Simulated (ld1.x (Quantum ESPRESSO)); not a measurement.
# Pseudopotential generation for fluorine: ultrasoft, PBE

Task: generate the file, and judge it by its errors in other configurations, its logarithmic derivatives, its ghosts and its cutoff.

Method: ld1.x (Quantum ESPRESSO) 7.5, PBE, scalar-relativistic.

## (1) The design

Typed settings, in words:

```json
{
 "element": "fluorine (F, Z = 9)",
 "type": "ultrasoft",
 "frozen core": "[He]",
 "valence charge": "7",
 "reference configuration": "2s2 2p5",
 "partial waves": "2s (bound): rcut 0.40, rcutus 0.55 bohr; 2s channel at -0.3 Ry: rcut 0.40, rcutus 0.55 bohr; 2p (bound): rcut 1.15, rcutus 1.30 bohr; 2p channel at 4 Ry: rcut 1.15, rcutus 1.30 bohr; 3d channel at 0.05 Ry: rcut 0.90, rcutus 1.20 bohr; 3d channel at 0.6 Ry: rcut 0.90, rcutus 1.20 bohr",
 "local potential": "all-electron potential smoothed inside 0.55 bohr (lloc = -1)",
 "core correction": "a·sin(br)/r model core, default radius (core density twice the valence density)",
 "augmentation charge": "PSQ, inside the norm-conserving radii"
}
```

The nodes and maxima of the atom's own shells, from an earlier all-electron run, set the scale for the radii.

All-electron outer shells of the reference configuration (PBE, scalar-relativistic, ld1.x):

```tsv
shell	level (eV)	outermost node (bohr)	outermost maximum (bohr)
1s	-663.37	–	0.11
2s	-29.90	0.24	0.76
2p	-11.11	–	0.71
```

## (2) Generation

F.in

```
 &input
   title='F', zed=9., rel=1, dft='PBE', iswitch=3,
   config='[He] 2s2 2p5 3d-2',
   nld=3, rlderiv=1.40, eminld=-4.0, emaxld=5.0, deld=0.02
 /
 &inputp
   pseudotype=3, tm=.true., lloc=-1, rcloc=0.55,
   nlcc=.true.,
   which_augfun='PSQ', rmatch_augfun_nc=.true.,
   file_pseudopw='F.UPF', file_wfcaegen='ae.wfc', file_wfcncgen='nc.wfc', file_beta='beta', file_chi='chi', file_wfcusgen='us.wfc'
 /
6
2S  1  0   2.00   0.00  0.40  0.55  0.0
2S  1  0   0.00  -0.30  0.40  0.55  0.0
2P  2  1   5.00   0.00  1.15  1.30  0.0
2P  2  1   0.00   4.00  1.15  1.30  0.0
3D  3  2  -2.00   0.05  0.90  1.20  0.0
3D  3  2  -2.00   0.60  0.90  1.20  0.0
 &test
   configts(1)='2s2 2p5'
 /
```

Command:

```bash
$ ld1.x < F.in > F.out
```

What the program wrote to F.out (without the banner and most projector matrices):

```text
     Program LD1 v.7.5
     --------------------------- All-electron run ----------------------------

     F
     scalar relativistic calculation

     atomic number is  9.00
     dft =PBE   lsd =0 sic =0 latt =0  beta=0.20 tr2=1.0E-14
     Exchange-correlation= PBE
                           (   1   4   3   4   0   0   0)
     mesh =1105 r(mesh) =  99.76081 a.u. xmin = -7.00 dx = 0.01250
     1 Ry =  13.60569312 eV, c = 137.03599908

     n l     nl                  e(Ry)          e(Ha)          e(eV)
     1 0     1S 1( 2.00)       -48.7570       -24.3785      -663.3734
     2 0     2S 1( 2.00)        -2.1976        -1.0988       -29.8996
     2 1     2P 1( 5.00)        -0.8167        -0.4083       -11.1117

     final scf error:  6.3E-15 reached in  26 iterations

     Etot =    -199.489330 Ry,     -99.744665 Ha,   -2714.190600 eV

     Ekin =     199.322998 Ry,      99.661499 Ha,    2711.927538 eV
     Encl =    -477.724055 Ry,    -238.862027 Ha,   -6499.766885 eV
     Eh   =      99.339620 Ry,      49.669810 Ha,    1351.584389 eV
     Exc  =     -20.427893 Ry,     -10.213946 Ha,    -277.935642 eV

     normalization and overlap integrals

     s(1S/1S) =  1.000000  <r> =   0.1763  <r2> =    0.0420  r(max) =   0.1139
     s(2S/2S) =  1.000000  <r> =   1.0034  <r2> =    1.2282  r(max) =   0.7617
     s(2P/2P) =  1.000000  <r> =   1.1050  <r2> =    1.6384  r(max) =   0.7066

     ------------------------ End of All-electron run ------------------------

     --------------------- Generating US pseudopotential ---------------------

      Generating local potential from pseudized AE potential:
      Matching radius rcloc =   0.5500

      Local pseudo, rcloc= 0.550 Estimated cut-off energy=    78.48 Ry

      Computing core charge for nlcc:

       r > 0.28 : true rho core
       r < 0.28 : rho core = a sin(br)/r    a=  19.28  b=   8.93

      Integrated core pseudo-charge :   0.93
      Wfc-us  2S rcutus= 0.550  Estimated cut-off energy=   135.09 Ry
      Wfc-us  2S rcutus= 0.550  Estimated cut-off energy=   137.41 Ry
      Wfc-us  2P rcutus= 1.288  Estimated cut-off energy=    47.37 Ry
      Wfc-us  2P rcutus= 1.288  Estimated cut-off energy=    94.56 Ry
      Wfc-us  3D rcutus= 1.195  Estimated cut-off energy=    71.00 Ry
      Wfc-us  3D rcutus= 1.195  Estimated cut-off energy=    71.46 Ry

     Q pseudized with Bessel functions
     Expected ecutrho=    2261.2321 due to l1=  0   l2=  2

     ------------------- End of pseudopotential generation -------------------

     [... the all-electron block is printed once more ...]


     Computing logarithmic derivative in   1.39661
     Computing logarithmic derivative in   1.39661
     Computing the partial wave expansion
     R is outside the sphere for l=    0 j= 0.00
     R is outside the sphere for l=    0 j= 0.00
     R is outside the sphere for l=    1 j= 0.00
     R is outside the sphere for l=    1 j= 0.00
     R is outside the sphere for l=    2 j= 0.00
     R is outside the sphere for l=    2 j= 0.00

     ---------------------- Testing the pseudopotential ----------------------

     F
     scalar relativistic calculation

     atomic number is  9.00   valence charge is  7.00
     dft =PBE   lsd =0 sic =0 latt =0  beta=0.20 tr2=1.0E-14
     mesh =1105 r(mesh) =  99.76081 xmin = -7.00 dx = 0.01250

     n l     nl             e AE (Ry)        e PS (Ry)    De AE-PS (Ry)
     1 0     2S   1( 2.00)       -2.19758       -2.19763        0.00005
     2 1     2P   1( 5.00)       -0.81670       -0.81670        0.00000

     eps = 2.1E-15  iter =  4

     Etot =    -199.489330 Ry,     -99.744665 Ha,   -2714.190600 eV
     Etotps =   -52.000790 Ry,     -26.000395 Ha,    -707.506793 eV

     Ekin =      21.472683 Ry,      10.736341 Ha,     292.150733 eV
     Encl =    -126.788353 Ry,     -63.394177 Ha,   -1725.043424 eV
     Ehrt =      43.244295 Ry,      21.622147 Ha,     588.368604 eV
     Ecxc =     -12.678740 Ry,      -6.339370 Ha,    -172.503043 eV
     (Ecc =      -2.688254 Ry,      -1.344127 Ha,     -36.575557 eV)
     Epseu=      22.749325 Ry,      11.374663 Ha,     309.520338 eV

     ---------------------- End of pseudopotential test ----------------------
```

Wall time 1.3 s (1 thread of Neoverse-V1, shared host). This counts the later configuration tests of the new file too.

All-electron and pseudo partial waves u(r) = r·R(r), from the program's wave files:

| r (bohr) | 2s AE | 2s PS |
| --- | --- | --- |
| 0.065 | -0.4268 | 0.0366 |
| 0.130 | -0.4029 | 0.0898 |
| 0.195 | -0.1945 | 0.1711 |
| 0.260 | 0.0677 | 0.2843 |
| 0.325 | 0.3216 | 0.4236 |
| 0.390 | 0.5404 | 0.5755 |
| 0.455 | 0.7154 | 0.7221 |
| 0.520 | 0.8462 | 0.8464 |
| 0.585 | 0.9366 | 0.9366 |
| 0.650 | 0.9925 | 0.9925 |
| 0.715 | 1.0201 | 1.0201 |
| 0.780 | 1.0252 | 1.0252 |
| 0.845 | 1.0130 | 1.0130 |
| 0.910 | 0.9879 | 0.9879 |
| 0.975 | 0.9534 | 0.9534 |
| 1.040 | 0.9126 | 0.9126 |
| 1.105 | 0.8675 | 0.8675 |
| 1.170 | 0.8201 | 0.8201 |
| 1.235 | 0.7717 | 0.7717 |
| 1.300 | 0.7233 | 0.7233 |
| 1.365 | 0.6757 | 0.6757 |
| 1.430 | 0.6294 | 0.6294 |
| 1.495 | 0.5849 | 0.5849 |
| 1.560 | 0.5424 | 0.5424 |
| 1.625 | 0.5021 | 0.5021 |
| 1.690 | 0.4640 | 0.4640 |

## (3) Transferability test

F.test.in

```
 &input
   title='F', zed=9., rel=1, dft='PBE', iswitch=2,
   config='[He] 2s2 2p5 3d-2'
 /
 &test
   file_pseudo='F.UPF', nconf=8,
   configts(1)='2s2 2p5',
   configts(2)='2s2 2p4',
   configts(3)='2s2 2p3',
   configts(4)='2s2 2p2',
   configts(5)='2s1 2p6',
   configts(6)='2s2 2p4.5',
   configts(7)='2s2 2p5.3',
   configts(8)='2s2 2p1'
 /
```

Command:

```bash
$ ld1.x < F.test.in > F.test.out
```

F.test.out, the pseudopotential blocks:

```text
     ---------------------- Testing the pseudopotential ----------------------

     F
     scalar relativistic calculation

     atomic number is  9.00   valence charge is  7.00
     dft =PBE   lsd =0 sic =0 latt =0  beta=0.20 tr2=1.0E-14
     mesh =1105 r(mesh) =  99.76081 xmin = -7.00 dx = 0.01250

     n l     nl             e AE (Ry)        e PS (Ry)    De AE-PS (Ry)
     1 0     2S   1( 2.00)       -2.19758       -2.19763        0.00005
     2 1     2P   1( 5.00)       -0.81670       -0.81670        0.00000

     eps = 2.1E-15  iter =  4

     Etot =    -199.489330 Ry,     -99.744665 Ha,   -2714.190600 eV
     Etotps =   -52.000790 Ry,     -26.000395 Ha,    -707.506793 eV

     Ekin =      21.472683 Ry,      10.736341 Ha,     292.150733 eV
     Encl =    -126.788353 Ry,     -63.394177 Ha,   -1725.043424 eV
     Ehrt =      43.244295 Ry,      21.622147 Ha,     588.368604 eV
     Ecxc =     -12.678740 Ry,      -6.339370 Ha,    -172.503043 eV
     (Ecc =      -2.688254 Ry,      -1.344127 Ha,     -36.575557 eV)
     Epseu=      22.749325 Ry,      11.374663 Ha,     309.520338 eV

     ---------------------- End of pseudopotential test ----------------------

     ---------------------- Testing the pseudopotential ----------------------

     F
     [...]
     n l     nl             e AE (Ry)        e PS (Ry)    De AE-PS (Ry)
     1 0     2S   1( 2.00)       -3.48292       -3.45755       -0.02537  !
     2 1     2P   1( 4.00)       -2.08065       -2.06120       -0.01945  !

     eps = 3.8E-15  iter = 10

     Etot =    -198.064175 Ry,     -99.032088 Ha,   -2694.800384 eV
     Etotps =   -50.585467 Ry,     -25.292733 Ha,    -688.250335 eV
     dEtot_ae =       1.425155 Ry
     dEtot_ps =       1.415324 Ry,   Delta E=       0.009831 Ry

     [...]
     ---------------------- End of pseudopotential test ----------------------

     ---------------------- Testing the pseudopotential ----------------------

     F
     [...]
     n l     nl             e AE (Ry)        e PS (Ry)    De AE-PS (Ry)
     1 0     2S   1( 2.00)       -4.99731       -4.95297       -0.04434  !
     2 1     2P   1( 3.00)       -3.60167       -3.59005       -0.01162  !

     eps = 5.0E-15  iter = 12

     Etot =    -195.242940 Ry,     -97.621470 Ha,   -2656.415526 eV
     Etotps =   -47.784110 Ry,     -23.892055 Ha,    -650.135934 eV
     dEtot_ae =       4.246390 Ry
     dEtot_ps =       4.216680 Ry,   Delta E=       0.029709 Ry

     [...]
     ---------------------- End of pseudopotential test ----------------------

     ---------------------- Testing the pseudopotential ----------------------

     F
     [...]
     n l     nl             e AE (Ry)        e PS (Ry)    De AE-PS (Ry)
     1 0     2S   1( 2.00)       -6.70364       -6.67778       -0.02586  !
     2 1     2P   1( 2.00)       -5.34782       -5.41929        0.07147  !

     eps = 2.8E-15  iter = 11

     Etot =    -190.786158 Ry,     -95.393079 Ha,   -2595.777923 eV
     Etotps =   -43.304900 Ry,     -21.652450 Ha,    -589.193181 eV
     dEtot_ae =       8.703171 Ry
     dEtot_ps =       8.695890 Ry,   Delta E=       0.007281 Ry

     [...]
     ---------------------- End of pseudopotential test ----------------------

     ---------------------- Testing the pseudopotential ----------------------

     F
     [...]
     n l     nl             e AE (Ry)        e PS (Ry)    De AE-PS (Ry)
     1 0     2S   1( 1.00)       -2.23280       -2.23444        0.00163
     2 1     2P   1( 6.00)       -0.84819       -0.84812       -0.00007

     eps = 9.1E-15  iter =  8

     Etot =    -198.106554 Ry,     -99.053277 Ha,   -2695.376983 eV
     Etotps =   -50.617118 Ry,     -25.308559 Ha,    -688.680973 eV
     dEtot_ae =       1.382775 Ry
     dEtot_ps =       1.383672 Ry,   Delta E=      -0.000897 Ry

     [...]
     ---------------------- End of pseudopotential test ----------------------

     ---------------------- Testing the pseudopotential ----------------------

     F
     [...]
     n l     nl             e AE (Ry)        e PS (Ry)    De AE-PS (Ry)
     1 0     2S   1( 2.00)       -2.80814       -2.79671       -0.01143  !
     2 1     2P   1( 4.50)       -1.41356       -1.40355       -0.01000  !

     eps = 4.4E-16  iter =  9

     Etot =    -198.934914 Ry,     -99.467457 Ha,   -2706.647396 eV
     Etotps =   -51.448750 Ry,     -25.724375 Ha,    -699.995909 eV
     dEtot_ae =       0.554415 Ry
     dEtot_ps =       0.552040 Ry,   Delta E=       0.002376 Ry

     [...]
     ---------------------- End of pseudopotential test ----------------------

     ---------------------- Testing the pseudopotential ----------------------

     F
     [...]
     n l     nl             e AE (Ry)        e PS (Ry)    De AE-PS (Ry)
     1 0     2S   1( 2.00)       -1.86725       -1.87169        0.00444
     2 1     2P   1( 5.30)       -0.49676       -0.50106        0.00430

     eps = 1.8E-15  iter = 10

     Etot =    -199.685554 Ry,     -99.842777 Ha,   -2716.860368 eV
     Etotps =   -52.197725 Ry,     -26.098862 Ha,    -710.186224 eV
     dEtot_ae =      -0.196224 Ry
     dEtot_ps =      -0.196935 Ry,   Delta E=       0.000710 Ry

     [...]
     ---------------------- End of pseudopotential test ----------------------

     ---------------------- Testing the pseudopotential ----------------------

     F
     [...]
     n l     nl             e AE (Ry)        e PS (Ry)    De AE-PS (Ry)
     1 0     2S   1( 2.00)       -8.57765       -8.61911        0.04146  !
     2 1     2P   1( 1.00)       -7.29740       -7.54362        0.24622  !

     eps = 8.6E-15  iter = 11

     Etot =    -184.479831 Ry,     -92.239915 Ha,   -2509.975963 eV
     Etotps =   -36.846693 Ry,     -18.423346 Ha,    -501.324797 eV
     dEtot_ae =      15.009499 Ry
     dEtot_ps =      15.154097 Ry,   Delta E=      -0.144598 Ry

     [...]
     ---------------------- End of pseudopotential test ----------------------
```

Excitation and ionisation energies from 2s2 2p5, with the error of the potential.

| valence configuration | charge | ΔE all-electron (eV) | error AE − PS (meV) |
| --- | --- | --- | --- |
| 2s2 2p4 | +1 | 19.390 | +134 |
| 2s2 2p3 | +2 | 57.775 | +404 |
| 2s2 2p2 | +3 | 118.413 | +99 |
| 2s1 2p6 | 0 | 18.814 | -12 |
| 2s2 2p4.5 | +0.5 | 7.543 | +32 |
| 2s2 2p5.3 | -0.3 | -2.670 | +9.7 |
| 2s2 2p1 | +4 | 204.215 | -1967 |

## (4) Scattering by logarithmic derivatives

Taken from the files of the generation run. The phase is arctan(r·u′/u) with u = r·R, unwrapped, with energies in Ry. A pole is an energy at which the radial function vanishes at the test radius. The pseudo phase is shifted by a multiple of π to meet the all-electron one at the reference energy. Levels narrower than the energy grid can be missing from the poles. Left out: p, d, where the overlap operator is not positive , so their phases aren't trusted. The last column is the largest difference on the grid between −1 and +1 Ry.

| channel | radius (bohr) | reference (Ry) | poles AE | poles PS | window around the reference with phases within 0.05 rad (Ry) | largest difference near zero (rad) |
| --- | --- | --- | --- | --- | --- | --- |
| s | 1.40 | -2.20 | -0.32 | -0.32 | the whole range | 0.000 |

Phases (rad) along the scan:

| E (Ry) | s AE | s PS |
| --- | --- | --- |
| -4.00 | 0.843 | 0.843 |
| -3.52 | 0.587 | 0.587 |
| -3.04 | 0.084 | 0.083 |
| -2.56 | -0.610 | -0.610 |
| -2.08 | -1.074 | -1.074 |
| -1.60 | -1.311 | -1.311 |
| -1.12 | -1.444 | -1.444 |
| -0.64 | -1.529 | -1.528 |
| -0.16 | -1.589 | -1.589 |
| 0.32 | -1.635 | -1.635 |
| 0.80 | -1.674 | -1.674 |
| 1.28 | -1.708 | -1.708 |
| 1.76 | -1.739 | -1.739 |
| 2.24 | -1.769 | -1.769 |
| 2.72 | -1.800 | -1.800 |
| 3.20 | -1.832 | -1.832 |
| 3.68 | -1.867 | -1.867 |
| 4.16 | -1.906 | -1.906 |
| 4.64 | -1.951 | -1.951 |

## (5) Plane-wave convergence, by spherical Bessel functions

A separate test, outside the generator: the pseudo-atom's Hamiltonian at the reference potential is diagonalised in spherical Bessel functions j_l(qr) that vanish at 20 bohr, with q² up to the cutoff.

No cutoffs are read. The overlap operator is not positive in p, d (lowest eigenvalue -5638.765), so the test is not defined there. Ghost test: ghost state, bound below the all-electron valence or empty levels of the same l: s at -105.5 eV (p, d not tested).

## (6) Summary of results

| quantity | value |
| --- | --- |
| cutoffs | not determined |
| bound ghosts | s at -105.48 eV |
| largest test error (AE − PS) | -1967 meV, for 2s2 2p1 |
| largest phase difference near zero energy, channels read | 0.000 rad |
| lowest eigenvalue of the overlap (Bessel basis) | -5638.765 (d) |
| density cutoff estimated by the generator | 2261 Ry |

In words: It has a bound ghost (s), a state that the atom doesn't have, and that rules the file out. The overlap operator is not positive definite in p, d, so a plane-wave run would break down once the basis is large enough. By total energies transferability is poor: the largest error is 1967 meV on 204.2 eV, for 2s2 2p1. That test lies far up in energy; among those under 40 eV, nearer to bonding, the largest error is 134 meV. No cutoffs are read. Near zero energy the phases of the channels with partial waves that could be evaluated agree within 0.001 rad. All of this concerns the isolated atom, not yet a solid.
